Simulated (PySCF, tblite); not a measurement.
**C7H9GaOS: geometry, infrared bands and NMR shifts**

What infrared bands and NMR shifts should C7H9GaOS (`C=[C]([GaH2])OCc1cccs1`) show?

Computed with tblite 0.8.0 and PySCF 2.14.0, with density-fitted response routines of our own, on a single molecule in the gas phase. Atoms count from 0, in the outputs and in this text.

## Step 1: Starting geometry

19 atoms, charge 0, multiplicity 1; geometry from: force field or distance geometry start.

Bonds of the start (Å): C0–C1 1.34, C1–Ga2 2.01, C1–O3 1.41, O3–C4 1.42, C4–C5 1.50, C5–C6 1.36, C6–C7 1.35, C7–C8 1.36, C8–S9 1.92, S9–C5 1.81, C0–H10 1.08, C0–H11 1.09, Ga2–H12 1.68, Ga2–H13 1.44, C4–H14 1.10, C4–H15 1.12, C6–H16 1.11, C7–H17 1.10, C8–H18 1.10.

## Step 2: Geometry optimisation with GFN2-xTB

Job settings and geometry (Å):

```
{"job": {"kind": "relax", "xc": "GFN2-xTB", "basis": "xTB"}, "charge": 0, "multiplicity": 1}
C     -2.587900    -1.676800    -0.589500
C     -2.225700    -0.390200    -0.489500
Ga    -3.298400     1.277300    -0.168000
O     -0.861900    -0.042300    -0.590900
C      0.012500    -0.726300     0.301800
C      1.404400    -0.224500     0.032300
C      1.978500     0.837200     0.661500
C      3.246200     1.137300     0.300900
C      3.788600     0.335600    -0.656200
S      2.511500    -0.995500    -1.173600
H     -1.869300    -2.470800    -0.759100
H     -3.630600    -1.989100    -0.515000
H     -4.901700     0.823800    -0.354900
H     -3.398500     2.650600    -0.578600
H      0.030600    -1.805100     0.089800
H     -0.244500    -0.569300     1.376600
H      1.430500     1.416000     1.439400
H      3.805600     1.969500     0.741800
H      4.800200     0.452000    -1.061000
```

Run with:

```sh
$ OMP_NUM_THREADS=1 python probes_run.py task.json out
```

The driver reads the jobs from task.json and runs them one after another.

The program printed:

```text
step      E/eV     max force
  0    -760.41321    3.815
  1    -760.90475    2.567
  2    -761.20134    1.367
  3    -761.31818    0.868
  4    -761.38762    0.711
  5    -761.46670    0.883
  6    -761.52509    0.642
  7    -761.57210    0.530
  8    -761.59828    0.325
  9    -761.61673    0.322
 10    -761.63537    0.378
 11    -761.65715    0.333
 12    -761.67606    0.309
 13    -761.69072    0.292
 14    -761.70410    0.329
 15    -761.71762    0.317
 16    -761.73036    0.326
 17    -761.74232    0.275
 18    -761.75367    0.236
 19    -761.76476    0.219
 20    -761.77483    0.221
 21    -761.78380    0.229
 22    -761.79194    0.194
 23    -761.79905    0.218
 24    -761.80451    0.177
 25    -761.80923    0.217
 26    -761.81430    0.223
 27    -761.82067    0.248
 28    -761.82752    0.239
 29    -761.83404    0.204
 30    -761.83891    0.159
 31    -761.84335    0.146
 32    -761.84739    0.165
 33    -761.85220    0.181
 34    -761.85660    0.171
 35    -761.86107    0.184
 36    -761.86531    0.133
 37    -761.86982    0.143
 38    -761.87464    0.157
 39    -761.88013    0.209
 40    -761.88537    0.191
 41    -761.89015    0.144
 42    -761.89443    0.163
 43    -761.89908    0.175
 44    -761.90319    0.139
 45    -761.90658    0.152
 46    -761.90920    0.168
 47    -761.91247    0.151
 48    -761.91616    0.142
 49    -761.91974    0.141
 50    -761.92274    0.140
 51    -761.92611    0.132
 52    -761.93049    0.152
 53    -761.93576    0.177
 54    -761.94033    0.157
 55    -761.94359    0.151
 56    -761.94638    0.137
 57    -761.95011    0.162
 58    -761.95514    0.142
 59    -761.95806    0.122
 60    -761.96017    0.119
 61    -761.96262    0.133
 62    -761.96610    0.151
 63    -761.97043    0.139
 64    -761.97463    0.159
 65    -761.97833    0.151
 66    -761.98203    0.172
 67    -761.98642    0.181
 68    -761.99098    0.166
 69    -761.99510    0.165
 70    -761.99919    0.185
 71    -762.00381    0.177
 72    -762.00852    0.145
 73    -762.01150    0.113
 74    -762.01310    0.079
 75    -762.01468    0.077
 76    -762.01581    0.065
 77    -762.01651    0.049
 78    -762.01694    0.038
 79    -762.01728    0.036
 80    -762.01766    0.033
 81    -762.01797    0.040
 82    -762.01826    0.041
 83    -762.01858    0.038
 84    -762.01891    0.034
 85    -762.01916    0.032
 86    -762.01936    0.031
 87    -762.01960    0.043
 88    -762.01993    0.049
 89    -762.02029    0.041
 90    -762.02059    0.035
 91    -762.02081    0.036
 92    -762.02102    0.033
 93    -762.02124    0.031
 94    -762.02143    0.029
 95    -762.02158    0.032
 96    -762.02171    0.026
 97    -762.02184    0.023
 98    -762.02196    0.021
 99    -762.02205    0.022
100    -762.02211    0.024
101    -762.02216    0.020
102    -762.02221    0.016
103    -762.02228    0.021
104    -762.02234    0.024
105    -762.02241    0.021
106    -762.02249    0.021
107    -762.02258    0.022
108    -762.02267    0.023
109    -762.02276    0.020
110    -762.02282    0.016
111    -762.02289    0.017
112    -762.02297    0.027
113    -762.02306    0.026
114    -762.02316    0.022
115    -762.02325    0.022
116    -762.02334    0.024
117    -762.02342    0.025
118    -762.02352    0.022
119    -762.02361    0.019
120    -762.02369    0.019
121    -762.02376    0.021
122    -762.02384    0.026
123    -762.02398    0.030
124    -762.02418    0.034
125    -762.02442    0.034
126    -762.02465    0.038
127    -762.02487    0.038
128    -762.02509    0.036
129    -762.02536    0.036
130    -762.02566    0.040
131    -762.02593    0.039
132    -762.02616    0.035
133    -762.02635    0.035
134    -762.02650    0.031
135    -762.02662    0.022
136    -762.02669    0.022
137    -762.02675    0.020
138    -762.02684    0.024
139    -762.02695    0.026
140    -762.02704    0.021
141    -762.02710    0.012
142    -762.02713    0.009
```

Along the way: (not every step is listed)

| step | energy from step 0 (eV) | largest force (eV/Å) |
| --- | --- | --- |
| 0 | 0.0000 | 3.8154 |
| 1 | -0.4915 | 2.5667 |
| 2 | -0.7881 | 1.3668 |
| 3 | -0.9050 | 0.8684 |
| 4 | -0.9744 | 0.7111 |
| 5 | -1.0535 | 0.8828 |
| 6 | -1.1119 | 0.6419 |
| 7 | -1.1589 | 0.5302 |
| 8 | -1.1851 | 0.3254 |
| 20 | -1.3616 | 0.2210 |
| 32 | -1.4342 | 0.1647 |
| 44 | -1.4900 | 0.1389 |
| 56 | -1.5332 | 0.1372 |
| 68 | -1.5778 | 0.1656 |
| 80 | -1.6044 | 0.0328 |
| 92 | -1.6078 | 0.0332 |
| 104 | -1.6091 | 0.0236 |
| 116 | -1.6101 | 0.0242 |
| 128 | -1.6119 | 0.0356 |
| 137 | -1.6135 | 0.0198 |
| 138 | -1.6136 | 0.0235 |
| 139 | -1.6137 | 0.0258 |
| 140 | -1.6138 | 0.0206 |
| 141 | -1.6139 | 0.0120 |
| 142 | -1.6139 | 0.0095 |

Close pairs (by a distance rule), those that changed most:

| bond | before (Å) | after (Å) | change (Å) |
| --- | --- | --- | --- |
| C8–S9 | 1.916 | 1.718 | -0.197 |
| Ga2–H13 | 1.437 | 1.563 | +0.126 |
| Ga2–H12 | 1.677 | 1.594 | -0.083 |
| C5–S9 | 1.810 | 1.731 | -0.078 |
| C6–C7 | 1.352 | 1.413 | +0.061 |
| C6–H16 | 1.114 | 1.076 | -0.038 |
| C1–O3 | 1.411 | 1.378 | -0.033 |
| C8–H18 | 1.096 | 1.072 | -0.024 |

The final coordinates are the input of the step that follows.

## Step 3: Vibrational analysis with GFN2-xTB

Job settings and geometry (Å):

```
{"job": {"kind": "ir", "xc": "GFN2-xTB", "basis": "xTB"}, "charge": 0, "multiplicity": 1}
C     -2.714134    -1.840447    -0.024944
C     -2.309612    -0.595924    -0.230043
Ga    -2.940113     1.271901    -0.577109
O     -1.012000    -0.134426    -0.272863
C      0.068727    -1.033228    -0.046881
C      1.335424    -0.250054    -0.079205
C      1.651646     0.845822     0.663629
C      2.928325     1.367409     0.357712
C      3.561085     0.661206    -0.612020
S      2.608894    -0.651108    -1.181579
H     -2.052126    -2.679678     0.134378
H     -3.770731    -2.051970    -0.015202
H     -4.441521     1.751395    -0.814201
H     -1.810530     2.350890    -0.613200
H      0.077097    -1.808587    -0.823388
H     -0.067927    -1.513662     0.933814
H      0.990588     1.265993     1.400786
H      3.354681     2.227559     0.841935
H      4.532422     0.826159    -1.033918
```

The program printed:

```text
mode    cm-1     km/mol
  1     -10.7      0.62
  2      43.3      0.15
  3      49.2      0.01
  4      94.6      0.03
  5     129.2      2.07
  6     139.3      4.36
  7     213.2      1.94
  8     266.4      1.20
  9     295.9      6.73
 10     306.0     12.51
 11     328.2     17.42
 12     436.9    102.31
 13     446.2    163.11
 14     457.8      1.02
 15     530.0      0.32
 16     558.3      0.61
 17     621.6      1.37
 18     702.5     10.48
 19     712.5    321.19
 20     733.0      6.17
 21     744.0     19.65
 22     755.7      5.73
 23     819.3      9.09
 24     830.6     37.70
 25     850.3      0.45
 26     850.6     16.75
 27     948.7     54.63
 28     973.8      2.63
 29     998.8     26.88
 30    1063.1      3.47
 31    1076.4      0.71
 32    1093.3    110.31
 33    1144.6     14.36
 34    1186.9      9.15
 35    1207.5     13.62
 36    1312.7      2.80
 37    1346.4      4.78
 38    1391.4      1.79
 39    1459.8      1.95
 40    1468.8     17.13
 41    1530.8    533.74
 42    1568.1      1.14
 43    1652.5    505.86
 44    1670.3    177.61
 45    2863.1     25.41
 46    2913.4     18.76
 47    3052.0     47.69
 48    3103.2     22.67
 49    3124.6     11.73
 50    3134.1     16.97
 51    3165.4      6.10
```

Which atoms move in the most intense modes:

| cm⁻¹ | km/mol | atoms |
| --- | --- | --- |
| 437 | 102.3 | H12 54 %, H13 35 % |
| 446 | 163.1 | H12 42 %, H13 38 %, C1 11 % |
| 712 | 321.2 | H13 59 %, H12 37 % |
| 949 | 54.6 | O3 46 %, C4 16 %, C0 13 %, H11 12 % |
| 1093 | 110.3 | C1 37 %, O3 20 %, H10 15 % |
| 1531 | 533.7 | H12 95 % |
| 1652 | 505.9 | H13 96 % |
| 1670 | 177.6 | C1 52 %, C0 41 % |

## Step 4: NMR shieldings: PBE0/pcSseg-1

The job, as its differences from that of step 3:

```diff
@@ -1,2 +1,2 @@
-{"job": {"kind": "ir", "xc": "GFN2-xTB", "basis": "xTB"}, "charge": 0, "multiplicity": 1}
+{"job": {"kind": "nmr", "xc": "PBE0", "basis": "pcSseg-1"}, "charge": 0, "multiplicity": 1}
 C     -2.714134    -1.840447    -0.024944
```

Level: GIAO PBE0/pcSseg-1 NMR shielding, non-relativistic, gas phase.

The program printed:

```text
coarse grid: 77424 points
cycle   1  E = -2669.1518577512  dE =  1.116e+00  |g| = 1.095e+00  |ddm| = 4.444e+00
cycle   2  E = -2669.0472180917  dE =  1.046e-01  |g| = 1.343e+00  |ddm| = 1.528e+00
cycle   3  E = -2669.2765369538  dE = -2.293e-01  |g| = 1.863e-01  |ddm| = 1.055e+00
cycle   4  E = -2669.2825086141  dE = -5.972e-03  |g| = 9.493e-02  |ddm| = 2.469e-01
cycle   5  E = -2669.2842556667  dE = -1.747e-03  |g| = 1.391e-02  |ddm| = 8.633e-02
cycle   6  E = -2669.2842916420  dE = -3.598e-05  |g| = 7.599e-03  |ddm| = 2.101e-02
cycle   7  E = -2669.2843059071  dE = -1.427e-05  |g| = 1.711e-03  |ddm| = 8.005e-03
cycle   8  E = -2669.2843065099  dE = -6.027e-07  |g| = 7.292e-04  |ddm| = 2.042e-03
final grid: 163048 points
cycle   9  E = -2669.2843640124  dE =  2.301e-07  |g| = 1.270e-03  |ddm| = 2.780e-03
cycle  10  E = -2669.2843629967  dE =  1.016e-06  |g| = 2.360e-03  |ddm| = 3.262e-03
cycle  11  E = -2669.2843644060  dE = -1.409e-06  |g| = 1.563e-04  |ddm| = 2.218e-03
cycle  12  E = -2669.2843644122  dE = -6.205e-09  |g| = 1.769e-05  |ddm| = 1.492e-04
cycle  13  E = -2669.2843644123  dE = -6.639e-11  |g| = 7.157e-06  |ddm| = 2.443e-05
converged SCF energy = -2669.2843644123

GIAO shielding tensors (ppm)
atom      isotropic    diamagn.    paramagn.     s11        s22        s33       span
  0 C       91.607     257.222    -165.615     -2.720    108.665    168.876    171.596
  1 C        2.247     255.743    -253.496   -100.282     11.401     95.622    195.905
  2 Ga    1193.842    2636.910   -1443.068    972.279   1210.645   1398.602    426.324
  3 O      148.734     405.281    -256.547     46.885    186.466    212.852    165.966
  4 C      121.867     245.922    -124.055    104.784    106.510    154.306     49.521
  5 C       38.408     261.559    -223.151    -39.160     28.614    125.769    164.929
  6 C       53.314     249.029    -195.715    -31.030     37.908    153.064    184.094
  7 C       54.212     254.798    -200.586    -28.198     40.931    149.903    178.101
  8 C       54.732     264.516    -209.784    -32.588     53.173    143.612    176.200
  9 S      269.976    1057.217    -787.240    122.199    308.217    379.513    257.315
 10 H       26.678      32.279      -5.601     23.949     24.570     31.514      7.565
 11 H       26.739      27.500      -0.761     24.686     25.521     30.010      5.324
 12 H       24.908      26.599      -1.691     19.648     20.350     34.726     15.079
 13 H       25.241      29.002      -3.761     19.551     23.162     33.009     13.458
 14 H       27.171      31.910      -4.739     21.170     29.207     31.136      9.967
 15 H       26.722      32.542      -5.820     23.066     27.412     29.688      6.622
 16 H       24.244      33.394      -9.150     20.954     23.673     28.105      7.151
 17 H       24.415      30.104      -5.690     21.296     24.703     27.245      5.948
 18 H       24.654      30.243      -5.590     21.591     24.510     27.859      6.268
```

Run time: 2.4 min. Hardware: 1 thread of Arm Neoverse N1, shared host; peak memory 1.2 GiB.

Shifts follow as δ = σ(reference) − σ, with reference shieldings (ppm) from runs at the same level and on the same kind of geometry: ¹H TMS 31.72, ¹³C TMS 186.9, ¹⁷O H2O 336.1, ³³S CS2 504. The references are single molecules in the gas phase, so shifts against H2O, NH3, PH3, H3PO4 or CFCl3 are not on the usual liquid scales and can be off by tens of ppm. Atoms listed in one row are averaged.

| atoms | environment | σ (ppm) | δ (ppm) |
| --- | --- | --- | --- |
| C1 | alkene carbon bearing oxygen | 2.2 | 184.7 |
| C5 | substituted aromatic carbon next to the ring sulfur | 38.4 | 148.5 |
| C6 | aromatic CH | 53.3 | 133.6 |
| C7 | aromatic CH | 54.2 | 132.7 |
| C8 | aromatic CH next to the ring sulfur | 54.7 | 132.2 |
| C0 | β carbon of an enol-ether or enamine type C=C | 91.6 | 95.3 |
| C4 | sp3 CH2 bonded to O, on an aromatic ring | 121.9 | 65.1 |
| H16 | hydrogen on an aromatic CH | 24.24 | 7.47 |
| H17 | hydrogen on an aromatic CH | 24.41 | 7.30 |
| H18 | hydrogen on an aromatic CH next to the ring sulfur | 24.65 | 7.06 |
| H12, H13 | hydrogen on a Ga bonded to C | 25.07 | 6.64 |
| H10 | hydrogen on a β carbon of an enol-ether or enamine type C=C | 26.68 | 5.04 |
| H11 | hydrogen on a β carbon of an enol-ether or enamine type C=C | 26.74 | 4.98 |
| H14, H15 | hydrogen on an sp3 CH2 bonded to O, on an aromatic ring | 26.95 | 4.77 |
| Ga2 | Ga bonded to C, 2 H | 1194 | – |
| O3 | ether oxygen | 148.7 | 187.3 |
| S9 | aromatic ring sulfur | 270 | 234 |

The run also stored atomic charges by several schemes (e):

| atoms | Mulliken | IAO | Hirshfeld | ESP fit |
| --- | --- | --- | --- | --- |
| C0 | -0.20 | -0.40 | -0.15 | -0.48 |
| C1 | -0.23 | -0.08 | -0.06 | -0.18 |
| Ga2 | 0.62 | 0.57 | 0.42 | 0.78 |
| O3 | -0.52 | -0.32 | -0.11 | -0.06 |
| C4 | 0.21 | -0.07 | 0.00 | -0.04 |
| C5 | -0.48 | -0.16 | -0.03 | -0.17 |
| C6 | 0.04 | -0.18 | -0.07 | 0.00 |
| C7 | -0.04 | -0.18 | -0.07 | -0.30 |
| C8 | -0.27 | -0.32 | -0.08 | -0.18 |
| S9 | 0.29 | 0.33 | 0.10 | 0.04 |

Mayer bond orders: C0–C1 1.86, C1–Ga2 0.71, C1–O3 0.92, O3–C4 0.89, C4–C5 1.07, C5–C6 1.54, C6–C7 1.27, C7–C8 1.58, C8–S9 1.17, S9–C5 1.17.

Ring of atoms C5, C6, C7, C8, S9: NICS(0) -12.5, NICS(1) -11.3, NICS(1)zz -26.8 ppm (means of both faces).

Orbitals, density, ELF and potential are computed afterwards from the orbital file.

Frontier orbitals at PBE0/pcSseg-1, with the share of their density that lies nearest to each atom:

| orbital | energy (eV) | lies on |
| --- | --- | --- |
| HOMO | -6.85 | C5, C8 about 23 % each; C6 11 %; O3 8 % |
| LUMO | -1.64 | Ga2 51 %; H12, H13 about 13 % each; C0, C1 about 7 % each |

ELF in a plane through or near 8 of the atoms.

Ten even steps from '0' (0.00) to '9' (1.00):
```
0000000000000000000000000000
0000000000000000000000000000
0000000000000003410014200000
0000000000000079971279960000
0000000000000299983389990000
0000001000000089961169991000
0000037531110004614227860000
0000048765541001011121100000
0000004228663048528850000000
0000016755695047762630000000
0000137851745447762733630000
0000136511617545128249990000
0000023223666335006239991000
0000000245320353049965850000
0000000134100010059960000000
0000000011000000008720000000
0000000000000000000000000000
0000000000000000000000000000
0000000000000000000000000000
0000000000000000000000000000
```
The map spans 14.3 Å across and 10.7 Å up, centred on the molecule. Atoms in the plane (x, y in Å): C0 (3.1, -1.2), C1 (2.4, 0.0), O3 (1.0, 0.1), C4 (0.2, -1.0), C5 (-1.2, -0.6), C7 (-3.2, 0.6), H10 (2.6, -2.1), H11 (4.1, -1.1).

log10 of the density (e/Å³) in the same plane.

Ten even steps from ' ' (-4.0) to '@' (1.1):
```
                                                        
                            ....::::::::::::....        
                          ..::----------------::..      
                        ..::--==++++====++++==--::      
          ....::..........--==++****++++****++==::..    
        ..::----------::::--==******####****++==::..    
      ..--==++++++++====----==++**##@@%%****====::..    
      ::--++**####******++====++****####**++==--::      
      ::==++##%%%%######**++**##########**==--::..      
    ..--==++##%%%%##%%%%##**##@@%%%%%%##**==--::..      
    ..--==**######**%%%%######%%%%%%@@%%##**++==::      
    ..--==++********##%%%%%%@@##****%%%%%%##**++::      
      ::--==++++++****######%%##++**##@@%%%%**++--      
      ..::--====++++++++++**##**++**##%%##**++==::      
          ..----============++====++****++==--::..      
            ..::------::::::--------======::..          
              ....::..............::----::..            
                                                        
                                                        
                                                        
```
The map spans 14.3 Å across and 10.7 Å up, centred on the molecule. Atoms in the plane (x, y in Å): C0 (3.1, -1.2), C1 (2.4, 0.0), O3 (1.0, 0.1), C4 (0.2, -1.0), C5 (-1.2, -0.6), C7 (-3.2, 0.6), H10 (2.6, -2.1), H11 (4.1, -1.1).

On the surface of density 0.002 e/bohr³ the electrostatic potential runs from -0.99 V near O3 to 2.37 V near Ga2.

## Step 5: What came out

```
                                                              quantity                                              value
                             strongest single infrared mode (GFN2-xTB)                              1531 cm⁻¹, 534 km/mol
                                          zero-point energy (GFN2-xTB)                                      80.6 kcal/mol
                                ¹³C shifts against TMS (PBE0/pcSseg-1)  184.7, 148.5, 133.6, 132.7, 132.2, 95.3, 65.1 ppm
¹H shifts against TMS (PBE0/pcSseg-1, means over atoms taken as alike)       7.47, 7.30, 7.06, 6.64, 5.04, 4.98, 4.77 ppm
                                ¹⁷O shifts against H2O (PBE0/pcSseg-1)                                          187.3 ppm
                                ³³S shifts against CS2 (PBE0/pcSseg-1)                                            234 ppm
                                      shieldings of Ga (PBE0/pcSseg-1)                                     Ga2 1193.8 ppm
                                 surface potential, least and greatest                                 -0.99 V and 2.37 V
```

What this shows: Over 142 steps the energy fell by 1.614 eV; of the close pairs, C8–S9 changed most, 1.916 to 1.718 Å. The lowest mode is slightly imaginary (11i cm⁻¹), a soft motion within the noise of the Hessian, so the minimum is not strictly shown. The strongest single mode, at 1531 cm⁻¹, moves mainly H12. Unscaled tight-binding wavenumbers are off by several per cent, some by more. Its intensities can rank the bands wrongly. At PBE0/pcSseg-1: The largest span, 426 ppm, is at Ga2, where the paramagnetic term is -1443 ppm. NICS(1)zz of -27 ppm above the planar ring from C5 marks a diatropic (aromatic) ring current. By nearest atom (PBE0/pcSseg-1), the HOMO sits on C5, C8 about 23 % each; C6 11 % and the LUMO on Ga2 51 %; H12, H13 about 13 % each. Spin-orbit coupling is left out, which matters for shieldings and couplings at and beside the heavy atoms.
